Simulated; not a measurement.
# NbAl: random occupations of a lattice, part 2 of 3

This session takes NbAl and sets out to see how the arrangement of the elements on one lattice changes energy, volume and gap.

DFT PBE, scalar-relativistic, plane waves, PAW.

### 4 Single point of the final cell

input.yaml

```yaml
crystal:
  lattice:
    - [6.88514, 0.208724, -0.295753]
    - [0.208724, 5.654306, -0.189397]
    - [-0.295753, -0.189397, 6.985398]
  atoms:
    - { symbol: Al, position: [0.9539867414, 0.0108008706, 0.052300045] }
    - { symbol: Al, position: [0.5544856525, 0.9968783766, 0.9506180632] }
    - { symbol: Al, position: [0.9513336171, 0.5066374065, 0.0507166007] }
    - { symbol: Al, position: [0.051077698, 0.9864136269, 0.4510417533] }
    - { symbol: Al, position: [0.5520234521, 0.4945053062, 0.9466638426] }
    - { symbol: Al, position: [0.447203973, 0.9989929471, 0.5509834237] }
    - { symbol: Al, position: [0.7019468885, 0.2835806623, 0.2974346396] }
    - { symbol: Al, position: [0.4488352614, 0.5063646448, 0.5456369538] }
    - { symbol: Nb, position: [0.305593032, 0.2138036847, 0.2021275229] }
    - { symbol: Nb, position: [0.0402281064, 0.4871962014, 0.4540410897] }
    - { symbol: Nb, position: [0.3003993991, 0.7137425823, 0.2009663761] }
    - { symbol: Nb, position: [0.2011737747, 0.2864772931, 0.8000951561] }
    - { symbol: Nb, position: [0.6990333393, 0.7924075525, 0.2966327393] }
    - { symbol: Nb, position: [0.799115401, 0.212024205, 0.6988888829] }
    - { symbol: Nb, position: [0.2017183178, 0.780654812, 0.8031768841] }
    - { symbol: Nb, position: [0.7998129523, 0.7157810817, 0.700137091] }
basis:
  ecutwfc: 420
kpoints:
  mp_grid: { grid: [6, 6, 4] }
hamiltonian:
  xc: pbe
scf:
  occupations: { method: gaussian, width: 0.1 }
  n_extra_bands: 8
output:
  forces: true
  stress: true
  eigenvalues: true
  populations: true
  dos:
    method: { smearing: { sigma: 0.1, scheme: gaussian } }
    projected: true
    de: 0.02
  write_density: true
  write_potential: true
  elf: true
  volumetric_format: npy
```

Launch:

```sh
$ dft run input.yaml --threads 4 --pin off --max-ram 9216MiB --backend cpu --events-out ev --progress --plain --runs-dir out
```

The program printed, cut to the lines that bear on the results:

```text
Warning: RAYON_NUM_THREADS=4 ignored (pool sized by the plan → 4); use --threads N
scf.n_extra_bands = 8 over 64 filled bands (N_el = 128.0): the run solves 72 bands
[...]
Pseudopotentials: kind: paw
Pseudopotential: Al, paw, valence charge 3, recommended cutoff 420 eV (normal), Al.paw
Pseudopotential: Nb, paw, valence charge 13, recommended cutoff 420 eV (normal), Nb.paw
Functional definition: PBE
[...]
Crystal: 16 atoms, lattice volume = 270.924 Å³
[...]
--- Löwdin populations: 16 sites ---
  site symbol       q [e]
     0     Al      3.0167
     1     Al      3.0213
     2     Al      3.0632
     3     Al      3.0750
     4     Al      3.0429
     5     Al      3.0212
     6     Al      2.9793
     7     Al      3.0649
     8     Nb     12.9017
     9     Nb     12.8563
    10     Nb     12.8748
    11     Nb     12.8756
    12     Nb     12.9475
    13     Nb     12.9155
    14     Nb     12.8868
    15     Nb     12.8773
  spilling = 0.004530 (of n_electrons = 128.000000)
```

It took 65 s on 4 threads of Intel Xeon Platinum 8259CL at 2.50GHz (Skylake/Cascade Lake), shared host; peak memory 1.4 GiB.

Site by site:

| atom | Löwdin electrons |
| --- | --- |
| Al1 | 3.02 |
| Al2 | 3.02 |
| Al3 | 3.06 |
| Al4 | 3.08 |
| Al5 | 3.04 |
| Al6 | 3.02 |
| Al7 | 2.98 |
| Al8 | 3.06 |
| Nb9 | 12.90 |
| Nb10 | 12.86 |
| Nb11 | 12.87 |
| Nb12 | 12.88 |
| Nb13 | 12.95 |
| Nb14 | 12.92 |
| Nb15 | 12.89 |
| Nb16 | 12.88 |

The Löwdin counts miss 0.58 of the 128 electrons, which the atomic orbitals do not span, so they are no charges.

States per atom in windows of 1 eV from the Fermi level (dos.tsv, pdos.tsv; Gaussians of 0.1 eV), as far up as the solved bands hold all states:

| from | to | total | Nb 4d | Al 3p | Al 3s | Nb 5s | Nb 4p |
| --- | --- | --- | --- | --- | --- | --- | --- |
| -8 | -7 | 0.145 | 0.012 | 0.042 | 0.057 | 0.027 | 0.003 |
| -7 | -6 | 0.222 | 0.040 | 0.070 | 0.077 | 0.025 | 0.004 |
| -6 | -5 | 0.272 | 0.083 | 0.077 | 0.083 | 0.019 | 0.004 |
| -5 | -4 | 0.277 | 0.105 | 0.082 | 0.058 | 0.023 | 0.004 |
| -4 | -3 | 0.484 | 0.225 | 0.176 | 0.024 | 0.042 | 0.006 |
| -3 | -2 | 0.749 | 0.453 | 0.224 | 0.020 | 0.035 | 0.008 |
| -2 | -1 | 0.958 | 0.696 | 0.191 | 0.023 | 0.026 | 0.010 |
| -1 | 0 | 0.766 | 0.564 | 0.141 | 0.019 | 0.019 | 0.007 |

The projections are the largest ones alone and need not add up to the total; deeper states lie under the table's range.

Density in a lattice plane of the grid's cell (edges 6.89 and 6.99 Å, at 0.487 of the third edge), which holds Al and Nb.

Values in e/Å³, 12 rows by 12 columns:
```
0.24 0.23 0.24 0.23 0.22 0.24 0.09 0.08 0.22 0.23 0.23 0.24
0.20 0.23 0.41 0.37 0.24 0.23 0.20 0.22 0.26 0.23 0.22 0.21
0.20 0.24 0.37 0.33 0.23 0.21 0.21 0.22 0.23 0.29 0.29 0.21
0.23 0.26 0.28 0.25 0.25 0.22 0.21 0.23 0.23 0.30 0.32 0.25
0.76 0.91 0.36 0.24 0.24 0.09 0.09 0.23 0.20 0.20 0.24 0.31
4.70 4.79 0.95 0.23 0.23 0.09 0.11 0.21 0.18 0.17 0.22 0.83
5.05 4.74 0.86 0.24 0.26 0.24 0.21 0.19 0.18 0.20 0.23 1.07
1.22 0.94 0.33 0.26 0.25 0.21 0.18 0.18 0.20 0.24 0.24 0.39
0.23 0.24 0.25 0.30 0.30 0.20 0.16 0.18 0.21 0.23 0.23 0.23
0.23 0.25 0.23 0.29 0.32 0.21 0.18 0.19 0.19 0.20 0.23 0.23
0.08 0.24 0.21 0.20 0.21 0.21 0.22 0.21 0.20 0.19 0.20 0.08
0.11 0.24 0.20 0.18 0.20 0.24 0.12 0.08 0.19 0.21 0.21 0.09
```
Columns run along the first of these edges and rows up along the second, over one cell in 12 and 12 even steps from the bottom left corner. Atoms in the plane (fractional): Al at (0.95, 0.05), Al at (0.55, 0.95), Al at (0.45, 0.55), Nb at (0.04, 0.45).

ELF in the same plane.

Ten even steps from '0' (0.01) to '9' (0.75):
```
577544457883021069998644
864322346883000389988888
753233335786324899876678
642233335677778987654456
653333346777788876543345
654444568887788865443345
333456799853589864334444
222235899400048864334432
888732586012027865444325
979951476100037766654249
626951489743467666763159
989842689998876667774259
887435777777766567886336
222356655555666667898532
345676443334566667899864
788864433334577777899987
589864333345788777789853
048864333457888777787300
027876555677644567775002
048876667885000158886100
```
Columns run along the first of these edges and rows up along the second, over one cell in 24 and 20 even steps from the bottom left corner. Atoms in the plane (fractional): Al at (0.95, 0.05), Al at (0.55, 0.95), Al at (0.45, 0.55), Nb at (0.04, 0.45).

Both are smooth fields of the valence electrons: close to the nuclei they are not physical.

Maxima of ELF outside the ion cores: 0.77 on the Al–Al line, 1.1 Å from Al; 0.77 on the Al–Nb line, 1.1 Å from Al.

In this step's main run the largest force is 0.26 eV/Å and the pressure 0.5 GPa.

Local order, counting as bonded all pairs within 1.3 times the summed covalent radii:

| atom → neighbour | mean count | mean length (Å) | spread (Å) |
| --- | --- | --- | --- |
| Al → Al | 4.50 | 2.85 | 0.07 |
| Al → Nb | 7.50 | 2.93 | 0.17 |
| Nb → Al | 7.50 | 2.93 | 0.17 |
| Nb → Nb | 7.00 | 3.18 | 0.48 |

Coordination numbers: Al 11-fold × 1, 12-fold × 6, 13-fold × 1; Nb 12-fold × 1, 14-fold × 1, 15-fold × 6.

| Item | Value |
| --- | --- |
| formation energy from the elements (eV/atom) | -0.231 |
| volume (Å³/atom) | 16.93 |
| gap on the mesh (eV) | 0.00 |
| mean shift from the ideal sites (Å) | 0.52 |

### 5 Cell: elements placed on the bcc lattice with like neighbours

The sites of an ideal bcc lattice, at a guessed lattice constant, take 8 Al, 8 Nb (sublattices apart by semicolons), with a shake of 0.02 Å. Warren-Cowley parameters of the first shell (negative: unlike neighbours preferred): Al-Nb +0.00. In a cell this small the draw can fall short of the order aimed at.

The cell holds 8 Al, 8 Nb: a = 6.517 Å, b = 6.517 Å, c = 6.517 Å, α = 90.00°, β = 90.00°, γ = 90.00°.

### 6 Relaxation without symmetry, coarse mesh

Cell and atoms move without symmetry, on a coarse mesh with loose thresholds.

input.yaml

```yaml
crystal:
  lattice:
    - [6.51711468, 0.0, 0.0]
    - [0.0, 6.51711468, 0.0]
    - [0.0, 0.0, 6.51711468]
  atoms:
    - { symbol: Al, position: [0.5014196335, 0.0040440465, 0.9982107735] }
    - { symbol: Al, position: [0.9961356448, 0.4988758895, 0.9954296379] }
    - { symbol: Al, position: [0.251439545, 0.2532172801, 0.2523295051] }
    - { symbol: Al, position: [0.4968439335, 0.5025655918, 0.9986953036] }
    - { symbol: Al, position: [0.9975937498, 0.5060960284, 0.4961321641] }
    - { symbol: Al, position: [0.2539378635, 0.2578964159, 0.7510981908] }
    - { symbol: Al, position: [0.7489485697, 0.7546466121, 0.2533909208] }
    - { symbol: Al, position: [0.7483770145, 0.2517460127, 0.7499145815] }
    - { symbol: Nb, position: [0.0010739515, 0.9986944051, 0.0018139255] }
    - { symbol: Nb, position: [0.9921518812, 0.9985278607, 0.4992613703] }
    - { symbol: Nb, position: [0.4953841765, 0.9950126963, 0.5048565531] }
    - { symbol: Nb, position: [0.7528991152, 0.2471818209, 0.2514655659] }
    - { symbol: Nb, position: [0.251459732, 0.7541720687, 0.2525676622] }
    - { symbol: Nb, position: [0.5098013149, 0.500657176, 0.5000428546] }
    - { symbol: Nb, position: [0.2470416909, 0.754081749, 0.7520539892] }
    - { symbol: Nb, position: [0.7486346478, 0.7480081546, 0.7463055709] }
  symmetry: { detect: false }
basis:
  ecutwfc: 420
kpoints:
  mp_grid: { grid: [2, 2, 2], shift: [0.5, 0.5, 0.5] }
hamiltonian:
  xc: pbe
scf:
  occupations: { method: gaussian, width: 0.1 }
  lower_state_search: "off"
output:
  forces: true
  stress: true
  eigenvalues: true
relax:
  adjacent_minimum: "off"
  f_tol: 0.04
  max_steps: 50
  cell: { stress_tol: 0.3 }
```

Launch:

```sh
$ dft run input.yaml --threads 4 --pin off --max-ram 9216MiB --backend cpu --events-out ev --progress --plain --runs-dir out
```

The program printed, cut to the lines that bear on the results:

```text
Warning: RAYON_NUM_THREADS=4 ignored (pool sized by the plan → 4); use --threads N
[...]
Pseudopotentials: kind: paw
Pseudopotential: Al, paw, valence charge 3, recommended cutoff 420 eV (normal), Al.paw
Pseudopotential: Nb, paw, valence charge 13, recommended cutoff 420 eV (normal), Nb.paw
Functional definition: PBE
[...]
Crystal: 16 atoms, lattice volume = 276.800 Å³
[...]
relax step  12: F+E_penalty+E_count = -40721.34237630 eV  Δ(F+E_penalty+E_count) = -1.678e-3 eV  max|allowed force component| = 2.240e-2 eV/Å  Δτ_max = 0.0100 Å  P = -0.024 GPa  Ω = 273.189 Å³  energy of the carried Pulay correction = +1.084e-3 eV  (6 SCF iters, dr2 threshold 2.22e-7 eV, accepted)
[...]
SCF iter   3: F=—  HF=-40721.348138 eV  |F-HF|=—  |Δ(HF+E_count)|=   9.20e-6  Δρ=4.20e-6  dr2=1.45e-8  ethr=1.12e-9  ⟨swp⟩=3.0  Hψ=642  notcnv=0
[...]
```

### 7 The log goes on: elements placed on the bcc lattice with like neighbours

The log, continued:

```text
SCF iter   4: F=-40721.348138 eV  HF=-40721.348138 eV  |F-HF|=3.06e-10  |Δ(HF+E_count)|=   2.28e-8  Δρ=7.36e-7  dr2=6.59e-10  ethr=1.13e-11  ⟨swp⟩=2.0  Hψ=448  notcnv=0
iter 5 did not close the SCF: its close was put off for the readings that it lacked (scf_convergence_deferred on its scf_iter line)
SCF iter   5: F=-40721.348138 eV  HF=-40721.348138 eV  |F-HF|=1.46e-11  |Δ(HF+E_count)|=  4.29e-10  Δρ=1.26e-7  dr2=4.41e-11  ethr=1.00e-12  ⟨swp⟩=1.0  Hψ=320  notcnv=0
SCF iter   6: F=-40721.348138 eV  HF=-40721.348138 eV  |F-HF|=0.00e0  |Δ(HF+E_count)|=  7.28e-12  Δρ=2.21e-8  dr2=1.78e-12  ethr=1.00e-12  ⟨swp⟩=2.0  Hψ=728  notcnv=0
SCF 13 converged in 6 iterations: F = -40721.348138 eV  dr2 = 1.78e-12
relax step  13: F+E_penalty+E_count = -40721.34813781 eV  Δ(F+E_penalty+E_count) = -5.762e-3 eV  max|allowed force component| = 2.239e-2 eV/Å  Δτ_max = 0.0000 Å  P = -0.002 GPa  Ω = 273.189 Å³  stress off target by 8.66e-2 GPa  SCF on the basis re-selected at this cell (its energy is not comparable with the rows above)  (6 SCF iters)
basis re-selected at this cell: Δ(F+E_penalty+E_count) = -5.762e-3 eV, ΔP = +0.022 GPa vs the last step (what re-selecting the basis moved, of the pressure what is left beyond the Pulay correction that the steps carried, after the strain that the cell walked since its last selection, with what the two solves' SCF thresholds leave and, on support functions, any second-order correction that the steps lacked; it is no measure of the basis error at this ecutwfc). The dense FFT grid was sized anew with the basis: this SCF ran on 45×40×48 points, the steps before it on 45×45×45, so part of this shift can come from that change (see relax.cell in the input reference). This SCF's stress stands 8.66e-2 GPa from its target on what of the cell is left free (relax.cell.stress_tol is 3.00e-1 GPa) and its largest allowed force component is 2.24e-2 eV/Å (relax.f_tol is 4.00e-2 eV/Å): within both
SCF converged after 6 iterations
Free energy (F): -40721.348138 eV
Harris-Foulkes:  -40721.348138 eV  (|F-HF|=0.00e0)
Internal energy: -40721.310705 eV  (E = F + TS)
E sigma→0 (E₀):  -40721.329421 eV
Entropy (-TS):   -0.037433 eV (-2.340 meV/atom)
Fermi energy:    13.172039 eV
--- Per-component energies (eV) ---
  E_band       = -838.616608
  E_kinetic    = 3341.687945
  E_local      = -8592.541485  (includes V_loc(G=0)·N_el)
  E_nonlocal   = 1043.315200
  E_hartree    = 3098.491075
  E_xc         = -1723.578401
  E_vxc        = -1937.061723  (∫ρ·V_xc dr)
  E_paw        = -28327.649984  (= ΣΔE_a)
  E_vpaw       = -890.998696  (= ΣTr[D̂ρ^β])
  E_aug_tail   = 0.000038  (compensation charges beyond the density's cutoff)
  E_ewald      = -9561.035092
  E_smearing   = -0.037433  (= −TS)
  E_closure    = 0.000000  (closes the sum)
  Σ components = -40721.348138   (vs F -40721.348138, Δ=0.00e0)
--- Forces (eV/Å), atoms counted from 1 ---
  atom   1  Al     0.00286506     0.00377907     0.00327398
  atom   2  Al    -0.00525230    -0.00038458    -0.00745834
  atom   3  Al    -0.01189496     0.00383112    -0.00575662
  atom   4  Al     0.00101470    -0.00273272     0.02043782
  atom   5  Al     0.00110256     0.01361513     0.00082730
  atom   6  Al    -0.00008579     0.00392111     0.00553327
  atom   7  Al     0.00167524     0.00497169    -0.00215983
  atom   8  Al    -0.00892738    -0.00992170     0.00080699
  atom   9  Nb    -0.00434525     0.01636114    -0.00432397
  atom  10  Nb    -0.01158054     0.00048790    -0.01561339
  atom  11  Nb     0.01361781     0.00131173     0.00753568
  atom  12  Nb     0.01357718    -0.00559652    -0.00707289
  atom  13  Nb     0.00748642     0.00405524    -0.00595243
  atom  14  Nb     0.01824636     0.00278335     0.00049712
  atom  15  Nb    -0.02238660    -0.01768463    -0.00713263
  atom  16  Nb     0.00488612    -0.01879724     0.01656042
  max |Σ_I F_I| component: 2.48e-6 eV/Å
--- Stress (GPa, compression-positive) ---
       -0.038499       0.022276       0.061370
        0.022276      -0.023724      -0.006342
        0.061370      -0.006342       0.056259
  P = ⅓ Tr σ = -0.0020 GPa (-0.020 kbar)
--- Band table (eV) ---
  k-point 0: bands = ["-41.4984", "-41.4217", "-41.3567", "-41.3414", "-41.3056", "-41.2632", "-41.2250", "-41.1483", "-17.9864", "-17.8632", "-17.8019", "-17.7797", "-17.7323", "-17.6924", "-17.6723", "-17.6012", "-17.5884", "-17.5604", "-17.5199", "-17.4703", "-17.4260", "-17.4062", "-17.3885", "-17.3104", "-17.2645", "-17.2048", "-17.1893", "-17.1260", "-17.0620", "-17.0378", "-16.9830", "-16.8710", "4.5557", "5.9876", "6.4269", "6.8190", "7.5019", "8.1546", "8.5387", "9.1785", "9.3644", "9.5943", "9.7969", "10.0795", "10.1894", "10.3597", "10.5465", "10.7783", "11.0001", "11.0825", "11.2199", "11.4149", "11.4666", "11.6665", "11.7685", "11.9945", "12.0433", "12.2140", "12.3324", "12.4321", "12.5635", "12.8102", "12.8974", "13.0155", "13.2993", "13.5613", "13.5874", "13.8652", "14.0927", "14.3327", "14.5149", "14.5906", "14.9573", "15.0608", "15.1775", "15.3097", "15.3728", "15.4835", "15.6541", "15.8851"]
  k-point 1: bands = ["-41.4985", "-41.4220", "-41.3576", "-41.3392", "-41.3056", "-41.2634", "-41.2265", "-41.1476", "-17.9768", "-17.8738", "-17.8139", "-17.7758", "-17.7366", "-17.7004", "-17.6639", "-17.6103", "-17.5886", "-17.5314", "-17.4938", "-17.4645", "-17.4528", "-17.4234", "-17.3845", "-17.3039", "-17.2467", "-17.2353", "-17.1689", "-17.1376", "-17.0652", "-17.0499", "-16.9691", "-16.8707", "4.5724", "5.9188", "6.3567", "6.9458", "7.7032", "8.2062", "8.4268", "8.6517", "9.3902", "9.8111", "9.9145", "10.0446", "10.2468", "10.3520", "10.5471", "10.8189", "10.9813", "11.1300", "11.3072", "11.3967", "11.5230", "11.6030", "11.7686", "11.9132", "12.0852", "12.1414", "12.2013", "12.3901", "12.5349", "12.6975", "12.9094", "13.0547", "13.4539", "13.6888", "13.8398", "14.0105", "14.1996", "14.2976", "14.5056", "14.5914", "14.7488", "15.0023", "15.1258", "15.2465", "15.4229", "15.4900", "15.6369", "15.7634"]
  k-point 2: bands = ["-41.4972", "-41.4247", "-41.3575", "-41.3386", "-41.3043", "-41.2645", "-41.2253", "-41.1482", "-17.9840", "-17.8649", "-17.8283", "-17.7839", "-17.7286", "-17.6759", "-17.6547", "-17.5952", "-17.5873", "-17.5587", "-17.5170", "-17.4786", "-17.4402", "-17.3946", "-17.3838", "-17.3232", "-17.2627", "-17.2168", "-17.1774", "-17.1205", "-17.0717", "-17.0388", "-16.9845", "-16.8663", "4.5838", "5.8808", "6.4006", "6.9039", "7.4829", "8.3484", "8.5033", "8.9881", "9.3938", "9.5109", "9.9100", "10.0739", "10.2083", "10.5211", "10.6163", "10.8502", "10.9208", "11.0772", "11.1156", "11.3426", "11.4986", "11.6287", "11.8097", "11.9677", "12.0587", "12.1807", "12.2888", "12.4387", "12.6060", "12.8127", "12.8779", "13.0582", "13.2384", "13.4711", "13.6082", "13.8359", "14.1217", "14.4074", "14.5074", "14.5705", "14.6981", "14.9559", "15.0804", "15.2511", "15.4477", "15.5240", "15.7578", "15.7965"]
  k-point 3: bands = ["-41.4965", "-41.4272", "-41.3549", "-41.3384", "-41.3052", "-41.2639", "-41.2264", "-41.1480", "-17.9585", "-17.8999", "-17.8132", "-17.7933", "-17.7442", "-17.6872", "-17.6484", "-17.6082", "-17.5717", "-17.5408", "-17.4907", "-17.4680", "-17.4385", "-17.4190", "-17.3825", "-17.3332", "-17.2644", "-17.2067", "-17.1716", "-17.1557", "-17.0725", "-17.0323", "-16.9620", "-16.8755", "4.6020", "5.8512", "6.2310", "7.1794", "7.6389", "8.2379", "8.4809", "8.7012", "9.3801", "9.5801", "9.8060", "10.1015", "10.2874", "10.4304", "10.6615", "10.8364", "10.9074", "11.0211", "11.2310", "11.4746", "11.5539", "11.6627", "11.7443", "11.9065", "12.0142", "12.2804", "12.3199", "12.4719", "12.5482", "12.7236", "12.9312", "13.1142", "13.2577", "13.5357", "13.7639", "13.9636", "14.1425", "14.2925", "14.4488", "14.6373", "14.7835", "14.8761", "14.9584", "15.1997", "15.3427", "15.6229", "15.7285", "15.8388"]
--- Relaxed structure (12 steps of the walk, 12 accepted, 1 SCFs on fresh bases) ---
  F+E_penalty+E_count = -40721.34813781 eV   max|allowed force component| = 2.239e-2 eV/Å   (the final SCF, on the basis selected at the relaxed cell)
  cell:  # Å, volume = 273.1893 Å³
    - [6.690467387170402, 0.1214210189770859, 0.0789916891541651]
    - [0.1214210189770859, 5.880948199958012, 0.023211099587652426]
    - [0.0789916891541651, 0.023211099587652426, 6.946817941259109]
  atoms:
    - { symbol: Al, position: [0.4603226999426478, 0.019231277511600284, 0.9688665122905468] }
    - { symbol: Al, position: [1.0387137124784014, 0.5053022526163982, 1.0311281299755248] }
    - { symbol: Al, position: [0.2751767507829522, 0.24506550548662756, 0.28140636261445434] }
    - { symbol: Al, position: [0.46146635354199617, 0.48283468825382503, 0.9580123914432542] }
    - { symbol: Al, position: [0.9684731627816828, 0.5133382476169416, 0.47548199770598765] }
    - { symbol: Al, position: [0.21447952975608087, 0.2594377353891162, 0.7122214801194753] }
    - { symbol: Al, position: [0.7287212107573195, 0.7594940302330627, 0.22048959632261023] }
    - { symbol: Al, position: [0.7782055205876782, 0.25266394087394095, 0.7862867575248741] }
    - { symbol: Nb, position: [0.02742744460178933, 1.0001544461362382, 0.017482044788346494] }
    - { symbol: Nb, position: [0.9689932594001459, 1.0070771713678799, 0.49181666173079686] }
    - { symbol: Nb, position: [0.5223147776222079, 0.9879392522787438, 0.5347574130984052] }
    - { symbol: Nb, position: [0.7323303963527903, 0.26229334274359223, 0.20473123164042906] }
    - { symbol: Nb, position: [0.2927620948621114, 0.7423295293643891, 0.2598542924973113] }
    - { symbol: Nb, position: [0.5354661952177199, 0.4828466845428619, 0.5266473095243372] }
    - { symbol: Nb, position: [0.23028300323841863, 0.7584476992762681, 0.7332906085500771] }
    - { symbol: Nb, position: [0.7580063523760585, 0.7469680046085155, 0.8010957791735684] }
```

Run time: 45 s. Hardware: 4 threads of Intel Xeon Platinum 8259CL at 2.50GHz (Skylake/Cascade Lake), shared host; peak memory 0.78 GiB.

Step by step:

| step | energy from step 1 (eV/cell) | largest force component (eV/Å) | pressure (GPa) | volume (Å³) |
| --- | --- | --- | --- | --- |
| 1 | 0.0000 | 0.7132 | -1.16 | 276.80 |
| 2 | -0.0802 | 1.3490 | 3.14 | 268.15 |
| 3 | -0.4958 | 0.2680 | -0.06 | 273.47 |
| 4 | -0.6014 | 0.3525 | 0.41 | 273.37 |
| 5 | -0.7109 | 0.1634 | 0.06 | 273.55 |
| 6 | -0.7394 | 0.5053 | -0.43 | 274.71 |
| 7 | -0.8255 | 0.2521 | -0.06 | 273.90 |
| 8 | -0.8551 | 0.2900 | -0.08 | 273.51 |
| 9 | -0.8856 | 0.1881 | 0.11 | 273.18 |
| 10 | -0.8987 | 0.1899 | 0.10 | 273.13 |
| 11 | -0.9158 | 0.0595 | -0.01 | 273.19 |
| 12 | -0.9175 | 0.0224 | -0.02 | 273.19 |
| 13 | -0.9232 | 0.0224 | 0.00 | 273.19 |

Step 1 is the start. Step 13 repeats the geometry before on a plane-wave basis chosen anew for that cell, so the energy can jump there without any move; the table keeps such jumps.

| input's cell | before | after | change |
| --- | --- | --- | --- |
| a (Å) | 6.517 | 6.692 | +2.7 % |
| b (Å) | 6.517 | 5.882 | -9.7 % |
| c (Å) | 6.517 | 6.947 | +6.6 % |
| α (°) | 90.00 | 89.57 | -0.43° |
| β (°) | 90.00 | 88.67 | -1.33° |
| γ (°) | 90.00 | 87.78 | -2.22° |
| volume (Å³/atom) | 17.30 | 17.07 | -1.3 % |

The largest move, 0.39 Å, apart from the change of the cell, is shared by several atoms, Al4 among them.

(Continued in part 3 of 3.)
